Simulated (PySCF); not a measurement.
**C₄H₁₁BN₂: runs on many settings**

Which settings matter for C₄H₁₁BN₂ (`NBNC1CCC1`)?

The runs use PySCF 2.14.0, with density-fitted response routines of our own; the level of theory stands in each step. All values are computed, except where a source is named. Atoms are numbered from 0 throughout.

## 1. Starting geometry

18 atoms, charge 0, multiplicity 1; geometry from: GFN2-xTB.

Bonds of the start (Å): N0–B1 1.40, B1–N2 1.40, N2–C3 1.43, C3–C4 1.55, C4–C5 1.54, C5–C6 1.54, C6–C3 1.55, N0–H7 1.00, N0–H8 1.00, B1–H9 1.17, N2–H10 1.01, C3–H11 1.09, C4–H12 1.09, C4–H13 1.09, C5–H14 1.09, C5–H15 1.09, C6–H16 1.09, C6–H17 1.09.

## 2. NMR shieldings: PBE0/pcSseg-1

Job settings and geometry (Å):

```
{"job": {"kind": "nmr", "xc": "PBE0", "basis": "pcSseg-1"}, "charge": 0, "multiplicity": 1}
N      3.199449    -0.433339     0.735340
B      2.102527     0.378183     0.411104
N      0.882549    -0.207338     0.039278
C     -0.330240     0.453311    -0.323383
C     -0.995983     0.040542    -1.658785
C     -2.346938    -0.062162    -0.936182
C     -1.623045     0.027980     0.414852
H      3.169777    -1.437728     0.719930
H      4.093443    -0.071295     1.010033
H      2.207155     1.544683     0.452612
H      0.797526    -1.213682     0.008677
H     -0.162127     1.529399    -0.265889
H     -0.931449     0.760707    -2.470746
H     -0.631912    -0.922992    -2.011271
H     -2.914901    -0.973326    -1.113750
H     -2.990342     0.794589    -1.123984
H     -2.023229     0.738947     1.133821
H     -1.511016    -0.940162     0.900040
```

Level: GIAO PBE0/pcSseg-1 NMR shielding, non-relativistic, gas phase.

Run with:

```sh
$ OMP_NUM_THREADS=1 python probes_run.py task.json out
```

One launch serves the whole session: the jobs run in the order shown.

The program printed:

```text
coarse grid: 14376 points
cycle   1  E = -292.9567229175  dE =  8.632e-01  |g| = 5.274e-01  |ddm| = 3.670e+00
cycle   2  E = -292.9447712164  dE =  1.195e-02  |g| = 6.006e-01  |ddm| = 9.097e-01
cycle   3  E = -293.0262081403  dE = -8.144e-02  |g| = 5.324e-02  |ddm| = 4.785e-01
cycle   4  E = -293.0267742078  dE = -5.661e-04  |g| = 1.949e-02  |ddm| = 5.525e-02
cycle   5  E = -293.0268605138  dE = -8.631e-05  |g| = 4.406e-03  |ddm| = 1.670e-02
cycle   6  E = -293.0268642748  dE = -3.761e-06  |g| = 1.350e-03  |ddm| = 4.053e-03
final grid: 137120 points
cycle   7  E = -293.0642026009  dE = -4.460e-05  |g| = 1.025e-02  |ddm| = 3.337e-02
cycle   8  E = -293.0641902632  dE =  1.234e-05  |g| = 1.268e-02  |ddm| = 1.874e-02
cycle   9  E = -293.0642284000  dE = -3.814e-05  |g| = 6.029e-04  |ddm| = 1.017e-02
cycle  10  E = -293.0642284843  dE = -8.429e-08  |g| = 2.014e-04  |ddm| = 6.874e-04
cycle  11  E = -293.0642284926  dE = -8.270e-09  |g| = 7.472e-05  |ddm| = 1.840e-04
cycle  12  E = -293.0642284937  dE = -1.116e-09  |g| = 2.326e-05  |ddm| = 7.115e-05
cycle  13  E = -293.0642284938  dE = -1.163e-10  |g| = 4.402e-06  |ddm| = 1.895e-05
converged SCF energy = -293.0642284938

GIAO shielding tensors (ppm)
atom      isotropic    diamagn.    paramagn.     s11        s22        s33       span
  0 N      201.843     316.427    -114.584    147.177    210.506    247.845    100.669
  1 B       78.046     197.161    -119.115     47.165     77.423    109.550     62.385
  2 N      144.462     321.088    -176.626     80.314    160.544    192.527    112.212
  3 C      133.641     241.185    -107.544    110.382    134.826    155.716     45.334
  4 C      150.442     250.276     -99.834    128.427    143.246    179.652     51.226
  5 C      173.966     252.864     -78.898    163.575    175.421    182.902     19.327
  6 C      150.423     248.927     -98.504    128.454    143.225    179.590     51.135
  7 H       29.734      31.815      -2.081     23.853     28.017     37.331     13.477
  8 H       29.415      28.849       0.567     23.692     25.646     38.908     15.216
  9 H       27.745      31.945      -4.200     25.820     28.008     29.406      3.586
 10 H       29.355      35.842      -6.487     23.330     31.996     32.740      9.410
 11 H       28.078      31.925      -3.848     24.463     29.285     30.485      6.022
 12 H       29.208      30.515      -1.307     26.083     26.857     34.684      8.601
 13 H       30.052      31.596      -1.543     27.242     29.318     33.597      6.356
 14 H       30.122      29.415       0.707     26.159     27.270     36.938     10.780
 15 H       30.160      29.885       0.275     27.110     27.216     36.153      9.043
 16 H       29.203      30.820      -1.617     26.072     26.859     34.678      8.607
 17 H       30.053      31.763      -1.710     27.245     29.318     33.597      6.352
```

Run time: 69 s. Hardware: 1 thread, shared host.

The references, computed at this level on geometries of the same kind, shield at (ppm): 1H TMS 31.72, 13C TMS 186.9, 15N NH3 267.7, 11B BF3·OEt2 100.1. Their shielding less the atom's gives the shift. The references are single molecules in the gas phase, so shifts against H2O, NH3, PH3, H3PO4 or CFCl3 are not on the usual liquid scales and can be off by tens of ppm. Atoms listed in one row are averaged.

```csv
atoms,environment,σ (ppm),δ (ppm),δ scaled to CDCl3
C3,sp3 CH bonded to N,133.6,53.3,50.1
"C4, C6",sp3 CH2 in a ring,150.4,36.5,33.7
C5,sp3 CH2 in a ring,174.0,13.0,10.7
H9,hydrogen on a boron bonded to 2 N,27.74,3.97,–
H11,hydrogen on an sp3 CH bonded to N,28.08,3.64,3.54
"H12, H16",hydrogen on an sp3 CH2 in a ring,29.21,2.51,2.47
H10,"hydrogen on a nitrogen bonded to C, B",29.36,2.36,–
"H7, H8",hydrogen on a nitrogen bonded to B,29.57,2.14,–
"H13, H17",hydrogen on an sp3 CH2 in a ring,30.05,1.66,1.67
H14,hydrogen on an sp3 CH2 in a ring,30.12,1.59,1.61
H15,hydrogen on an sp3 CH2 in a ring,30.16,1.56,1.57
N2,"nitrogen bonded to C, B, H",144.5,123.3,–
N0,"nitrogen bonded to B, 2 H",201.8,65.9,–
B1,"boron bonded to 2 N, H",78.0,22.0,–
```

The scaled column applies a straight-line fit of computed shieldings to shifts measured in CDCl3 (root-mean-square error 0.16 ppm for H, 1.9 ppm for C).

Charges from the same density, by scheme (e):

```csv
atoms,Mulliken,IAO,Hirshfeld,ESP fit
N0,-0.48,-0.59,-0.27,-1.00
B1,0.32,0.14,0.12,0.56
N2,-0.47,-0.41,-0.19,-0.99
C3,-0.11,0.01,0.03,0.56
"C4, C6",-0.13,-0.28,-0.08,-0.21
C5,-0.25,-0.27,-0.08,-0.10
```

Mayer bond orders: N0–B1 1.25, B1–N2 1.19, N2–C3 0.96, C3–C4 1.00, C4–C5 1.05, C5–C6 1.05, C6–C3 1.00.

Ring of atoms C3, C4, C5, C6: NICS(0) -0.7, NICS(1) -0.9, NICS(1)zz 2.8 ppm (means of both faces).

## 3. Ultraviolet spectrum: PBE0/def2-SVPD

The job, as its differences from that of step 2:

```diff
@@ -1,2 +1,2 @@
-{"job": {"kind": "nmr", "xc": "PBE0", "basis": "pcSseg-1"}, "charge": 0, "multiplicity": 1}
+{"job": {"kind": "uv", "xc": "PBE0", "basis": "def2-SVPD", "nstates": 6, "ntriplets": 2}, "charge": 0, "multiplicity": 1}
 N      3.199449    -0.433339     0.735340
```

Method: TDDFT PBE0/def2-SVPD, vertical, gas phase, core orbitals frozen in the response.

The program printed:

```text
coarse grid: 14376 points
cycle   1  E = -292.8082219283  dE =  7.938e-01  |g| = 5.104e-01  |ddm| = 7.243e+00
cycle   2  E = -292.7909613397  dE =  1.726e-02  |g| = 5.985e-01  |ddm| = 1.913e+00
cycle   3  E = -292.8756748963  dE = -8.471e-02  |g| = 5.206e-02  |ddm| = 8.939e-01
cycle   4  E = -292.8762131563  dE = -5.383e-04  |g| = 2.184e-02  |ddm| = 1.459e-01
cycle   5  E = -292.8763254277  dE = -1.123e-04  |g| = 4.441e-03  |ddm| = 4.672e-02
cycle   6  E = -292.8763295250  dE = -4.097e-06  |g| = 1.416e-03  |ddm| = 1.470e-02
final grid: 137120 points
cycle   7  E = -292.9129779221  dE = -4.697e-05  |g| = 9.786e-03  |ddm| = 1.647e-01
cycle   8  E = -292.9129656801  dE =  1.224e-05  |g| = 1.220e-02  |ddm| = 3.938e-02
cycle   9  E = -292.9130022022  dE = -3.652e-05  |g| = 5.466e-04  |ddm| = 2.149e-02
cycle  10  E = -292.9130022735  dE = -7.138e-08  |g| = 1.731e-04  |ddm| = 2.043e-03
cycle  11  E = -292.9130022807  dE = -7.119e-09  |g| = 4.421e-05  |ddm| = 4.193e-04
cycle  12  E = -292.9130022811  dE = -4.080e-10  |g| = 1.595e-05  |ddm| = 1.513e-04
converged SCF energy = -292.9130022811

Static polarisability (au): isotropic 77.931, principal 68.215 68.496 97.082

Singlet excitations
state   eV       nm        f      main configurations
  1   5.7675    215.0   0.00014   H->L 0.95
  2   6.3560    195.1   0.02532   H->L+1 0.85
  3   6.5383    189.6   0.00445   H->L+2 0.88
  4   6.9695    177.9   0.00283   H->L+3 0.89
  5   7.0649    175.5   0.28499   H->L+5 0.86, H->L+4 0.11
  6   7.2065    172.0   0.00134   H->L+4 0.87, H->L+5 0.11

Triplet excitations (Tamm-Dancoff, eV): 5.6226 5.9833
```

Run time: 88 s. Hardware: 1 thread, shared host.

Frontier orbitals and where they lie:

```csv
orbital,eV,atoms
HOMO−3,-9.01,"C5 23 %, C6 18 %, C4 18 %"
HOMO−2,-8.53,"C3 21 %, C5 18 %, C6 14 %"
HOMO−1,-8.34,"N0 38 %, B1 13 %, C6 8 %"
HOMO,-6.38,"N2 39 %, N0 24 %, C3 8 %"
LUMO,0.58,"B1 42 %, H7 10 %, H10 9 %"
LUMO+1,1.00,"C5 16 %, C6 9 %, H14 9 %"
LUMO+2,1.29,"H11 16 %, H10 12 %, B1 12 %"
```

With each of the 6 states as a Gaussian band of 0.4 eV half-width at 1/e, the curve within the window shown has maxima at 175 nm (ε 12,000) L/(mol cm). Beyond the last state computed it falls off for lack of states. The curve at chosen wavelengths:

(nm, ε (L/mol/cm)): (165, 3461), (168, 6477), (171, 9597), (174, 11533), (177, 11503), (180, 9758), (183, 7260), (186, 4948), (189, 3285), (192, 2265), (195, 1667), (198, 1274), (201, 963), (203, 780), (206, 541), (209, 351), (212, 214), (215, 123), (218, 68), (221, 36), (224, 19), (227, 10), (230, 5), (233, 3), (236, 2), (239, 1)

Further results of this job:

```csv
property,computed
dipole moment (D),1.29
polarisability (Å³),11.55
HOMO–LUMO gap (eV),6.96
−ε(HOMO) (eV),6.38
```

## 4. Nuclear shieldings: CAM-B3LYP/pcSseg-1

The job, as its differences from that of step 3:

```diff
@@ -1,2 +1,2 @@
-{"job": {"kind": "uv", "xc": "PBE0", "basis": "def2-SVPD", "nstates": 6, "ntriplets": 2}, "charge": 0, "multiplicity": 1}
+{"job": {"kind": "nmr", "xc": "CAM-B3LYP", "basis": "pcSseg-1", "pop": true}, "charge": 0, "multiplicity": 1}
 N      3.199449    -0.433339     0.735340
```

Method: GIAO CAM-B3LYP/pcSseg-1 NMR shielding, non-relativistic, gas phase.

The program printed:

```text
coarse grid: 14376 points
cycle   1  E = -293.1508384493  dE =  1.088e+00  |g| = 4.878e-01  |ddm| = 3.658e+00
cycle   2  E = -293.1673961667  dE = -1.656e-02  |g| = 4.520e-01  |ddm| = 6.539e-01
cycle   3  E = -293.2088207181  dE = -4.142e-02  |g| = 4.476e-02  |ddm| = 2.998e-01
cycle   4  E = -293.2092066735  dE = -3.860e-04  |g| = 2.022e-02  |ddm| = 4.486e-02
cycle   5  E = -293.2092993870  dE = -9.271e-05  |g| = 3.792e-03  |ddm| = 1.754e-02
cycle   6  E = -293.2093025160  dE = -3.129e-06  |g| = 1.068e-03  |ddm| = 3.826e-03
final grid: 137120 points
cycle   7  E = -293.2626025152  dE = -3.689e-05  |g| = 5.864e-03  |ddm| = 1.843e-02
cycle   8  E = -293.2626026588  dE = -1.436e-07  |g| = 5.989e-03  |ddm| = 8.809e-03
cycle   9  E = -293.2626105361  dE = -7.877e-06  |g| = 1.870e-04  |ddm| = 4.133e-03
cycle  10  E = -293.2626105440  dE = -7.966e-09  |g| = 1.398e-04  |ddm| = 3.265e-04
cycle  11  E = -293.2626105483  dE = -4.305e-09  |g| = 2.642e-05  |ddm| = 1.136e-04
cycle  12  E = -293.2626105485  dE = -1.817e-10  |g| = 7.362e-06  |ddm| = 3.401e-05
converged SCF energy = -293.2626105485

GIAO shielding tensors (ppm)
atom      isotropic    diamagn.    paramagn.     s11        s22        s33       span
  0 N      203.404     315.612    -112.207    149.655    209.604    250.954    101.300
  1 B       74.733     196.219    -121.486     42.542     73.613    108.044     65.502
  2 N      144.966     320.972    -176.006     82.594    158.591    193.713    111.119
  3 C      131.631     240.756    -109.125    108.777    132.453    153.662     44.885
  4 C      148.313     249.809    -101.496    125.478    141.326    178.135     52.656
  5 C      172.357     252.058     -79.701    161.994    173.578    181.499     19.505
  6 C      148.294     248.517    -100.223    125.509    141.306    178.068     52.560
  7 H       29.842      31.804      -1.962     23.925     28.158     37.442     13.517
  8 H       29.528      28.873       0.654     23.774     25.734     39.075     15.301
  9 H       27.829      32.136      -4.307     25.932     28.051     29.503      3.572
 10 H       29.523      35.960      -6.438     23.444     32.165     32.958      9.514
 11 H       28.192      31.982      -3.790     24.600     29.385     30.590      5.989
 12 H       29.302      30.428      -1.126     26.240     27.003     34.662      8.422
 13 H       30.142      31.762      -1.620     27.359     29.412     33.655      6.296
 14 H       30.178      29.356       0.822     26.272     27.371     36.891     10.618
 15 H       30.231      29.752       0.479     27.228     27.285     36.180      8.952
 16 H       29.297      30.789      -1.492     26.228     27.005     34.657      8.429
 17 H       30.143      31.970      -1.827     27.363     29.412     33.655      6.292
```

Wall time 81 s (1 thread, shared host).

Key values: δ C3 53.5, C4 36.8, C5 12.7, N2 124.4, H9 3.95, H11 3.59 ppm (means over like atoms).

## 5. Nuclear shieldings: PBE0/cc-pVDZ

The job, as its differences from that of step 4:

```diff
@@ -1,2 +1,2 @@
-{"job": {"kind": "nmr", "xc": "CAM-B3LYP", "basis": "pcSseg-1", "pop": true}, "charge": 0, "multiplicity": 1}
+{"job": {"kind": "nmr", "xc": "PBE0", "basis": "cc-pVDZ", "pop": false}, "charge": 0, "multiplicity": 1}
 N      3.199449    -0.433339     0.735340
```

Method: GIAO PBE0/cc-pVDZ NMR shielding, non-relativistic, gas phase.

The program printed:

```text
coarse grid: 14376 points
cycle   1  E = -293.0282113822  dE =  9.098e-01  |g| = 5.256e-01  |ddm| = 7.802e+00
cycle   2  E = -293.0181964492  dE =  1.001e-02  |g| = 5.856e-01  |ddm| = 1.988e+00
cycle   3  E = -293.0983434868  dE = -8.015e-02  |g| = 5.141e-02  |ddm| = 9.646e-01
cycle   4  E = -293.0989194168  dE = -5.759e-04  |g| = 1.831e-02  |ddm| = 1.112e-01
cycle   5  E = -293.0990012665  dE = -8.185e-05  |g| = 3.854e-03  |ddm| = 3.667e-02
cycle   6  E = -293.0990043745  dE = -3.108e-06  |g| = 1.217e-03  |ddm| = 7.063e-03
final grid: 137120 points
cycle   7  E = -293.1141610845  dE = -3.787e-05  |g| = 1.023e-02  |ddm| = 7.241e-02
cycle   8  E = -293.1141495962  dE =  1.149e-05  |g| = 1.246e-02  |ddm| = 3.826e-02
cycle   9  E = -293.1141879017  dE = -3.831e-05  |g| = 6.563e-04  |ddm| = 2.036e-02
cycle  10  E = -293.1141880101  dE = -1.083e-07  |g| = 1.895e-04  |ddm| = 1.562e-03
cycle  11  E = -293.1141880175  dE = -7.492e-09  |g| = 7.369e-05  |ddm| = 3.571e-04
cycle  12  E = -293.1141880187  dE = -1.141e-09  |g| = 2.295e-05  |ddm| = 1.285e-04
cycle  13  E = -293.1141880188  dE = -1.226e-10  |g| = 4.435e-06  |ddm| = 3.595e-05
converged SCF energy = -293.1141880188

GIAO shielding tensors (ppm)
atom      isotropic    diamagn.    paramagn.     s11        s22        s33       span
  0 N      215.934     304.005     -88.071    163.519    229.975    254.308     90.789
  1 B       91.751     209.535    -117.784     63.604     91.321    120.328     56.725
  2 N      161.406     305.190    -143.784    102.053    179.756    202.408    100.355
  3 C      146.346     243.133     -96.787    124.147    147.441    167.449     43.301
  4 C      163.409     249.392     -85.983    141.280    156.832    192.116     50.836
  5 C      185.268     249.753     -64.485    174.821    185.396    195.587     20.766
  6 C      163.390     248.598     -85.208    141.308    156.805    192.058     50.749
  7 H       30.026      30.874      -0.848     24.312     28.467     37.299     12.986
  8 H       29.673      28.288       1.386     24.055     26.373     38.592     14.537
  9 H       27.714      33.974      -6.260     25.839     28.077     29.225      3.387
 10 H       29.535      34.903      -5.368     23.707     32.002     32.897      9.190
 11 H       28.097      32.994      -4.897     24.613     29.282     30.395      5.782
 12 H       29.300      30.475      -1.174     26.265     27.035     34.601      8.336
 13 H       30.160      32.101      -1.941     27.392     29.518     33.572      6.180
 14 H       30.223      29.257       0.966     26.422     27.491     36.757     10.335
 15 H       30.276      29.376       0.900     27.397     27.467     35.964      8.567
 16 H       29.295      31.093      -1.797     26.254     27.037     34.595      8.342
 17 H       30.161      32.564      -2.402     27.395     29.517     33.572      6.177
```

Wall time 51 s (1 thread, shared host).

Key values: δ C3 52.8, C4 35.7, C5 13.9, N2 113.8, H9 4.03, H11 3.65 ppm (means over like atoms).

[end of part 1 of 2]
